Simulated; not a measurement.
# Be3CCl2: from a guess to a relaxed structure, part 2 of 2

Aim: relax a trial structure of Be3CCl2 and see where it ends.

DFT PBE, scalar-relativistic, plane waves, PAW. Earlier steps stand in the parts before.

## Step 4: Final relaxation

The end of the coarse run is made exact in the group found at a tolerance of 0.06 Å and reduced to its primitive cell.

input.yaml reads:

```yaml
crystal:
  lattice:
    - [5.6543788401, 0.0, 0.0]
    - [-2.8271894201, 4.8968357182, 0.0]
    - [0.0, 0.0, 2.7940364063]
  atoms:
    - { symbol: Be, position: [0.0, 0.7855905345, 0.0] }
    - { symbol: Be, position: [0.7855905345, 0.0, 0.0] }
    - { symbol: Be, position: [0.2144094655, 0.2144094655, 0.0] }
    - { symbol: C, position: [0.0, 0.0, 0.5] }
    - { symbol: Cl, position: [0.6666666667, 0.3333333333, 0.5] }
    - { symbol: Cl, position: [0.3333333333, 0.6666666667, 0.5] }
basis:
  ecutwfc: 420
kpoints:
  mp_grid: { grid: [6, 6, 10] }
hamiltonian:
  xc: pbe
scf:
  occupations: { method: gaussian, width: 0.02 }
output:
  forces: true
  stress: true
  eigenvalues: true
relax:
  adjacent_minimum: "off"
  f_tol: 0.01
  max_steps: 80
  cell: { stress_tol: 0.05 }
```

Launch:

```console
$ dft run input.yaml --threads 1 --pin off --max-ram 2048MiB --backend cpu --events-out ev --progress --plain --runs-dir out
```

Standard output:

```text
Warning: RAYON_NUM_THREADS=1 ignored (pool sized by the plan → 1); use --threads N
Engine: dft, aarch64-unknown-linux-gnu
Pseudopotentials: kind: paw
Pseudopotential: Be, paw, valence charge 2, recommended cutoff 420 eV (normal), Be.paw
Pseudopotential: C, paw, valence charge 4, recommended cutoff 420 eV (normal), C.paw
Pseudopotential: Cl, paw, valence charge 7, recommended cutoff 420 eV (normal), Cl.paw
Functional definition: PBE
  parameter kappa = 0.804
  parameter beta = 0.06672455060314922
  exchange = pbe_x(kappa = kappa, mu = beta*pi^2/3)
  correlation = pbe_c(beta = beta)
Crystal: 6 atoms, lattice volume = 77.363 Å³
Basis set: ecut = 420 eV, 1533 PW (Γ), exchange–correlation on 80×80×40 points (8 copies of the dense FFT grid, shifted against one another)
Bands: 18, of which v1, the nominal top of the filled ones, is band 12 counted from 1 (11 counted from 0)
Symmetry: 12 space group operations
Space group: P-62m (ITA 189), of the structure as read, at distance tolerance 4.3e-5 Å
k-points: 42 of 360 (time reversal used)
Non-local potential: Be, projectors of the file, l = 0: 2, l = 1: 2, l = 2: 1
Non-local potential: C, projectors of the file, l = 0: 2, l = 1: 2, l = 2: 1
Non-local potential: Cl, projectors of the file, l = 0: 2, l = 1: 2, l = 2: 2
PAW form: soft (Blöchl's): semilocal exchange-correlation on the pseudo side does not see the compensation charge
PAW one-centre angular grid: Be, 110 points (default); XC on 64 Gauss nodes
PAW one-centre angular grid: C, 110 points (default); XC on 64 Gauss nodes
PAW one-centre angular grid: Cl, 110 points (default); XC on 64 Gauss nodes
Initial density: superposition of atomic densities (neutral atoms: chi_scale 0, normalization atom), corrected by the library's trained network
Initial wavefunctions: pseudopotential atomic-orbital guess
Functional: x = pbe(κ = 0.804, μ = 0.2195149727645171), c = pbe(β = 0.06672455060314922)
SCF iter   1: F=—  HF=-2687.803982 eV  |F-HF|=—  |Δ(HF+E_count)|=         —  Δρ=5.79e-3  dr2=3.89e-2  ethr=1.77e-3  ⟨swp⟩=7.9  Hψ=4604  notcnv=0  defer=1
preconditioner: auto → none  [insulator: Δε(μ)=0.753 eV  Ē_g=10.557 eV  σ=0.020 eV  W_gap=1.00  n_scr=12 (ndim 8)  ℏωp=20.7 eV  f_vac=0.000  D(μ)=0.00/eV (n_scr^D=0)  ε∞_Penn≈4.8]
SCF iter   2: F=—  HF=-2687.794935 eV  |F-HF|=—  |Δ(HF+E_count)|=   9.05e-3  Δρ=1.71e-3  dr2=2.47e-3  ethr=1.62e-4  ⟨swp⟩=3.0  Hψ=1736  notcnv=0  defer=45
SCF iter   3: F=—  HF=-2687.794773 eV  |F-HF|=—  |Δ(HF+E_count)|=   1.62e-4  Δρ=5.15e-4  dr2=1.58e-4  ethr=1.03e-5  ⟨swp⟩=2.8  Hψ=1367  notcnv=0  defer=46
SCF iter   4: F=—  HF=-2687.794800 eV  |F-HF|=—  |Δ(HF+E_count)|=   2.71e-5  Δρ=7.43e-5  dr2=2.97e-6  ethr=6.57e-7  ⟨swp⟩=2.4  Hψ=1137  notcnv=0  defer=46
SCF iter   5: F=—  HF=-2687.794757 eV  |F-HF|=—  |Δ(HF+E_count)|=   4.23e-5  Δρ=1.51e-5  dr2=1.00e-7  ethr=1.24e-8  ⟨swp⟩=2.0  Hψ=1130  notcnv=0  defer=46
SCF iter   6: F=-2687.794758 eV  HF=-2687.794758 eV  |F-HF|=2.04e-9  |Δ(HF+E_count)|=   9.23e-8  Δρ=1.97e-6  dr2=1.33e-9  ethr=4.17e-10  ⟨swp⟩=8.0  Hψ=3393  notcnv=0
SCF 1 converged in 6 iterations: F = -2687.794758 eV  dr2 = 1.33e-9
relax step   1: F+E_penalty+E_count = -2687.79475752 eV  Δ(F+E_penalty+E_count) = +0.000e0 eV  max|allowed force component| = 5.692e-3 eV/Å  Δτ_max = 0.0000 Å  P = +0.043 GPa  Ω = 77.363 Å³  (6 SCF iters, dr2 threshold 1.00e-7 eV, accepted)
Crystal: 6 atoms, lattice volume = 77.480 Å³
Basis set: ecut = 420 eV, 1557 PW (Γ), exchange–correlation on 80×80×40 points (8 copies of the dense FFT grid, shifted against one another)
Initial density: handed on by an earlier stage of this run
Initial wavefunctions: those handed on with the density
iter 1 solved again at ethr=4.11e-7 eV; its pass at ethr=3.10e-3 eV (dr2=9.86e-5 eV) is discarded
SCF iter   1: F=—  HF=-2687.794765 eV  |F-HF|=—  |Δ(HF+E_count)|=         —  Δρ=1.96e-4  dr2=9.82e-5  ethr=4.11e-7  ⟨swp⟩=2.2  Hψ=4376  notcnv=0
preconditioner: auto → none  [insulator: Δε(μ)=0.672 eV  Ē_g=10.487 eV  σ=0.020 eV  W_gap=1.00  n_scr=12 (ndim 8)  ℏωp=20.7 eV  f_vac=0.000  D(μ)=0.00/eV (n_scr^D=0)  ε∞_Penn≈4.9]
SCF iter   2: F=—  HF=-2687.794692 eV  |F-HF|=—  |Δ(HF+E_count)|=   7.36e-5  Δρ=7.48e-5  dr2=9.80e-6  ethr=4.09e-7  ⟨swp⟩=2.4  Hψ=989  notcnv=0
SCF iter   3: F=—  HF=-2687.794691 eV  |F-HF|=—  |Δ(HF+E_count)|=   3.76e-7  Δρ=1.77e-5  dr2=2.23e-7  ethr=4.09e-8  ⟨swp⟩=2.8  Hψ=1172  notcnv=0
iter 4 did not close the SCF: its close was put off for the readings that it lacked (scf_convergence_deferred on its scf_iter line)
SCF iter   4: F=-2687.794691 eV  HF=-2687.794691 eV  |F-HF|=4.04e-9  |Δ(HF+E_count)|=   6.75e-8  Δρ=5.14e-6  dr2=1.53e-8  ethr=9.30e-10  ⟨swp⟩=2.8  Hψ=1224  notcnv=0
iter 5 did not close the SCF: its close was put off for the readings that it lacked (scf_convergence_deferred on its scf_iter line)
SCF iter   5: F=-2687.794691 eV  HF=-2687.794691 eV  |F-HF|=3.87e-11  |Δ(HF+E_count)|=   7.92e-9  Δρ=5.91e-7  dr2=3.00e-10  ethr=6.38e-11  ⟨swp⟩=2.0  Hψ=1131  notcnv=0
SCF iter   6: F=-2687.794691 eV  HF=-2687.794691 eV  |F-HF|=5.46e-12  |Δ(HF+E_count)|=  7.78e-11  Δρ=1.25e-7  dr2=7.10e-12  ethr=1.25e-12  ⟨swp⟩=1.1  Hψ=2182  notcnv=0
SCF 2 converged in 6 iterations: F = -2687.794691 eV  dr2 = 7.10e-12
relax step   2: F+E_penalty+E_count = -2687.79469142 eV  Δ(F+E_penalty+E_count) = +6.610e-5 eV  max|allowed force component| = 2.308e-3 eV/Å  Δτ_max = 0.0006 Å  P = -0.003 GPa  Ω = 77.480 Å³  energy of the carried Pulay correction = -5.365e-5 eV  (6 SCF iters, dr2 threshold 3.98e-8 eV, rejected (line search))
Crystal: 6 atoms, lattice volume = 77.424 Å³
Basis set: ecut = 420 eV, 1545 PW (Γ), exchange–correlation on 80×80×40 points (8 copies of the dense FFT grid, shifted against one another)
iter 1 solved again at ethr=9.17e-8 eV; its pass at ethr=3.10e-3 eV (dr2=2.20e-5 eV) is discarded
SCF iter   1: F=—  HF=-2687.794822 eV  |F-HF|=—  |Δ(HF+E_count)|=         —  Δρ=9.61e-5  dr2=2.19e-5  ethr=9.17e-8  ⟨swp⟩=2.1  Hψ=4363  notcnv=0
preconditioner: auto → none  [insulator: Δε(μ)=0.674 eV  Ē_g=10.487 eV  σ=0.020 eV  W_gap=1.00  n_scr=12 (ndim 8)  ℏωp=20.7 eV  f_vac=0.000  D(μ)=0.00/eV (n_scr^D=0)  ε∞_Penn≈4.9]
SCF iter   2: F=—  HF=-2687.794771 eV  |F-HF|=—  |Δ(HF+E_count)|=   5.08e-5  Δρ=3.83e-5  dr2=2.31e-6  ethr=9.14e-8  ⟨swp⟩=2.6  Hψ=1050  notcnv=0
SCF iter   3: F=—  HF=-2687.794769 eV  |F-HF|=—  |Δ(HF+E_count)|=   1.59e-6  Δρ=8.63e-6  dr2=4.49e-8  ethr=9.63e-9  ⟨swp⟩=2.8  Hψ=1171  notcnv=0
SCF iter   4: F=—  HF=-2687.794769 eV  |F-HF|=—  |Δ(HF+E_count)|=   1.80e-8  Δρ=2.37e-6  dr2=3.27e-9  ethr=1.87e-10  ⟨swp⟩=2.7  Hψ=1226  notcnv=0
SCF iter   5: F=—  HF=-2687.794769 eV  |F-HF|=—  |Δ(HF+E_count)|=   1.68e-9  Δρ=3.05e-7  dr2=7.26e-11  ethr=1.36e-11  ⟨swp⟩=2.0  Hψ=1148  notcnv=0
SCF iter   6: F=-2687.794769 eV  HF=-2687.794769 eV  |F-HF|=9.09e-13  |Δ(HF+E_count)|=  2.41e-11  Δρ=6.55e-8  dr2=2.11e-12  ethr=1.00e-12  ⟨swp⟩=4.0  Hψ=2424  notcnv=0
SCF 3 converged in 6 iterations: F = -2687.794769 eV  dr2 = 2.11e-12
relax step   3: F+E_penalty+E_count = -2687.79476930 eV  Δ(F+E_penalty+E_count) = -1.177e-5 eV  max|allowed force component| = 2.010e-3 eV/Å  Δτ_max = 0.0003 Å  P = +0.014 GPa  Ω = 77.424 Å³  energy of the carried Pulay correction = -2.798e-5 eV  (6 SCF iters, accepted)
Initial wavefunctions: pseudopotential atomic-orbital guess (no wavefunctions were taken with the density)
iter 1 solved again at ethr=2.04e-6 eV; its pass at ethr=3.10e-3 eV (dr2=4.91e-4 eV) is discarded
SCF iter   1: F=—  HF=-2687.794847 eV  |F-HF|=—  |Δ(HF+E_count)|=         —  Δρ=5.30e-6  dr2=1.42e-8  ethr=2.04e-6  ⟨swp⟩=2.1  Hψ=6160  notcnv=0
eigensolver tolerance schedule: the retry pair's looser diagonalisation over-reported the residual by 34632.41 of it (diagonalisation noise at an unbounded share of the residual, at the tolerance the schedule requests for it); recorded, not acted on — ethr = c·dr2/N_el stays at c = 1.0e-1
preconditioner: auto → none  [insulator: Δε(μ)=0.674 eV  Ē_g=10.489 eV  σ=0.020 eV  W_gap=1.00  n_scr=12 (ndim 8)  ℏωp=20.7 eV  f_vac=0.000  D(μ)=0.00/eV (n_scr^D=0)  ε∞_Penn≈4.9]
SCF iter   2: F=—  HF=-2687.794801 eV  |F-HF|=—  |Δ(HF+E_count)|=   4.59e-5  Δρ=3.33e-6  dr2=8.17e-9  ethr=5.90e-11  ⟨swp⟩=3.1  Hψ=1708  notcnv=0
SCF iter   3: F=—  HF=-2687.794801 eV  |F-HF|=—  |Δ(HF+E_count)|=   2.14e-9  Δρ=1.99e-6  dr2=2.00e-9  ethr=3.40e-11  ⟨swp⟩=1.8  Hψ=911  notcnv=0
iter 4 did not close the SCF: its close was put off for the readings that it lacked (scf_convergence_deferred on its scf_iter line)
SCF iter   4: F=-2687.794801 eV  HF=-2687.794801 eV  |F-HF|=3.64e-10  |Δ(HF+E_count)|=   7.47e-9  Δρ=2.94e-7  dr2=6.59e-12  ethr=8.35e-12  ⟨swp⟩=2.0  Hψ=1152  notcnv=0
iter 5 did not close the SCF: its close was put off for the readings that it lacked (scf_convergence_deferred on its scf_iter line)
SCF iter   5: F=-2687.794801 eV  HF=-2687.794801 eV  |F-HF|=3.64e-12  |Δ(HF+E_count)|=  3.67e-10  Δρ=1.17e-7  dr2=1.09e-11  ethr=1.00e-12  ⟨swp⟩=1.0  Hψ=756  notcnv=0
iter 6 did not close the SCF: its close was put off for the readings that it lacked (scf_convergence_deferred on its scf_iter line)
SCF iter   6: F=-2687.794801 eV  HF=-2687.794801 eV  |F-HF|=4.55e-13  |Δ(HF+E_count)|=  4.55e-13  Δρ=4.88e-8  dr2=1.64e-12  ethr=1.00e-12  ⟨swp⟩=1.0  Hψ=756  notcnv=0
iter 7 did not close the SCF: its close was put off for the readings that it lacked (scf_convergence_deferred on its scf_iter line)
SCF iter   7: F=-2687.794801 eV  HF=-2687.794801 eV  |F-HF|=4.55e-13  |Δ(HF+E_count)|=  9.09e-13  Δρ=2.92e-8  dr2=6.15e-13  ethr=1.00e-12  ⟨swp⟩=1.0  Hψ=756  notcnv=0
SCF iter   8: F=-2687.794801 eV  HF=-2687.794801 eV  |F-HF|=0.00e0  |Δ(HF+E_count)|=  4.55e-13  Δρ=1.07e-8  dr2=7.65e-14  ethr=1.00e-12  ⟨swp⟩=2.0  Hψ=1920  notcnv=0
SCF 4 converged in 8 iterations: F = -2687.794801 eV  dr2 = 7.65e-14
relax step   4: F+E_penalty+E_count = -2687.79480065 eV  Δ(F+E_penalty+E_count) = -3.135e-5 eV  max|allowed force component| = 2.007e-3 eV/Å  Δτ_max = 0.0000 Å  P = +0.015 GPa  Ω = 77.424 Å³  stress off target by 2.17e-2 GPa  SCF on the basis re-selected at this cell (its energy is not comparable with the rows above)  (8 SCF iters)
basis re-selected at this cell: Δ(F+E_penalty+E_count) = -3.135e-5 eV, ΔP = +0.001 GPa vs the last step (what re-selecting the basis moved, of the pressure what is left beyond the Pulay correction that the steps carried, after the strain that the cell walked since its last selection, with what the two solves' SCF thresholds leave and, on support functions, any second-order correction that the steps lacked; it is no measure of the basis error at this ecutwfc). This SCF's stress stands 2.17e-2 GPa from its target on what of the cell is left free (relax.cell.stress_tol is 5.00e-2 GPa) and its largest allowed force component is 2.01e-3 eV/Å (relax.f_tol is 1.00e-2 eV/Å): within both
SCF converged after 8 iterations
Free energy (F): -2687.794801 eV
Harris-Foulkes:  -2687.794801 eV  (|F-HF|=0.00e0)
Internal energy: -2687.794801 eV  (E = F + TS)
E sigma→0 (E₀):  -2687.794801 eV
Fermi energy:    6.396725 eV
--- Per-component energies (eV) ---
  E_band       = -0.995876
  E_kinetic    = 469.163269
  E_local      = -531.136818  (includes V_loc(G=0)·N_el)
  E_nonlocal   = 96.282152
  E_hartree    = 165.913619
  E_xc         = -319.718637
  E_vxc        = -363.720521  (∫ρ·V_xc dr)
  E_paw        = -1595.292955  (= ΣΔE_a)
  E_vpaw       = -3.411381  (= ΣTr[D̂ρ^β])
  E_aug_tail   = 0.000187  (compensation charges beyond the density's cutoff)
  E_ewald      = -973.005618
  E_smearing   = -0.000000  (= −TS)
  E_closure    = -0.000000  (closes the sum)
  Σ components = -2687.794801   (vs F -2687.794801, Δ=0.00e0)
--- Forces (eV/Å), atoms counted from 1 ---
  atom   1  Be     0.00100338    -0.00173791     0.00000000
  atom   2  Be    -0.00200676    -0.00000000     0.00000000
  atom   3  Be     0.00100338     0.00173791     0.00000000
  atom   4  C      0.00000000    -0.00000000     0.00000000
  atom   5  Cl    -0.00000000    -0.00000000     0.00000000
  atom   6  Cl     0.00000000     0.00000000     0.00000000
  max |Σ_I F_I| component: 7.81e-18 eV/Å
--- Stress (GPa, compression-positive) ---
        0.011087      -0.000000       0.000000
       -0.000000       0.011087       0.000000
        0.000000       0.000000       0.021705
  P = ⅓ Tr σ = 0.0146 GPa (0.146 kbar)
--- Band table (eV; the first three rows and the last of 42) ---
  k-point 0: bands = ["-10.3671", "-9.4458", "-5.8022", "0.2610", "0.2610", "0.6714", "0.6714", "4.6477", "4.6477", "4.9867", "5.9602", "6.0601", "7.6333", "11.6192", "11.6192", "12.1882", "12.1882", "13.0409"]
  k-point 1: bands = ["-10.2550", "-9.3424", "-5.6710", "0.3823", "0.3823", "0.8023", "0.8023", "4.1362", "4.7198", "4.7198", "5.1023", "5.2570", "8.1372", "11.4135", "11.4135", "11.8067", "11.8067", "14.0038"]
  k-point 2: bands = ["-9.9387", "-9.0528", "-5.2822", "0.7236", "0.7236", "1.1855", "1.1855", "2.4064", "3.3984", "3.7446", "4.9191", "4.9191", "8.8798", "10.4454", "10.4454", "11.0228", "11.0228", "14.9169"]
  k-point 41: bands = ["-8.4845", "-8.4845", "-3.6642", "-1.1299", "-0.0969", "-0.0969", "2.1763", "2.1763", "2.2979", "4.2284", "5.1524", "5.1524", "7.5967", "7.5967", "7.7552", "11.1885", "11.1885", "13.1857"]
--- Relaxed structure (3 steps of the walk, 2 accepted, 1 SCFs on fresh bases) ---
  F+E_penalty+E_count = -2687.79480065 eV   max|allowed force component| = 2.007e-3 eV/Å   (the final SCF, on the basis selected at the relaxed cell)
  cell:  # Å, volume = 77.4241 Å³
    - [5.657470894848936, 2.888318779222707e-11, 0.0]
    - [-2.828735447449482, 4.899513516095817, 0.0]
    - [0.0, 0.0, 2.793193238054469]
  atoms:
    - { symbol: Be, position: [0.0, 0.7856456369498197, 0.0] }
    - { symbol: Be, position: [0.7856456369498196, -6.059194922178961e-22, 0.0] }
    - { symbol: Be, position: [0.21435436305018046, 0.21435436305018046, 0.0] }
    - { symbol: C, position: [3.1957597322259737e-21, -1.8821885986707253e-32, 0.49999999999999994] }
    - { symbol: Cl, position: [0.6666666666666667, 0.3333333333333333, 0.49999999999999994] }
    - { symbol: Cl, position: [0.33333333333333337, 0.6666666666666667, 0.49999999999999994] }
```

Run time: 28 s. Hardware: 1 thread of Arm Neoverse V1, shared host; peak memory 0.33 GiB.

The steps of the relaxation:

| step | energy from step 1 (eV/cell) | largest force component (eV/Å) | pressure (GPa) | volume (Å³) |
| --- | --- | --- | --- | --- |
| 1 | 0.0000 | 0.0057 | 0.04 | 77.36 |
| 2 | 0.0001 | 0.0023 | 0.00 | 77.48 |
| 3 | 0.0000 | 0.0020 | 0.01 | 77.42 |
| 4 | 0.0000 | 0.0020 | 0.01 | 77.42 |

Step 1 is the start. Step 4 repeats the geometry before it on a plane-wave basis chosen anew for that cell, so its energy need not be comparable with the rows above. Step 2 was tried and not accepted.

|  | before | after | change |
| --- | --- | --- | --- |
| a (Å) | 5.654 | 5.657 | +0.1 % |
| b (Å) | 5.654 | 5.657 | +0.1 % |
| c (Å) | 2.794 | 2.793 | 0.0 % |
| volume (Å³/atom) | 12.89 | 12.90 | +0.1 % |
| shortest distance (Å) | 1.850 | 1.850 | 0.0 % |
| space group (0.01 Å) | P-62m | P-62m | same |

The run keeps the 12 symmetry operations of the start, so it could not have lowered the symmetry.

## Step 5: Summary of results

This closing draws on all 2 parts. Changes of volume or cell count from the first structure of part 1.

| quantity | value |
| --- | --- |
| symmetry at the end (tolerance 0.02 Å) | space group P-62m (No. 189) |
| conventional cell | a = 5.657 Å, b = 5.657 Å, c = 2.793 Å, α = 90.00°, β = 90.00°, γ = 120.00° |
| volume | 12.90 Å³/atom |
| energy over the elements (uncorrected; H, N, O, F and Cl as molecules) | +0.06 eV/atom |
| gap on the mesh | 0.67 eV |

**Reading.** The space group P-62m (No. 189) is kept, and the volume per atom grows by 2.7 % from the first guess. The formation energy is positive, so the separate elements lie lower. No finished test with a distortion of lower symmetry is shown, so the end may be a saddle point.
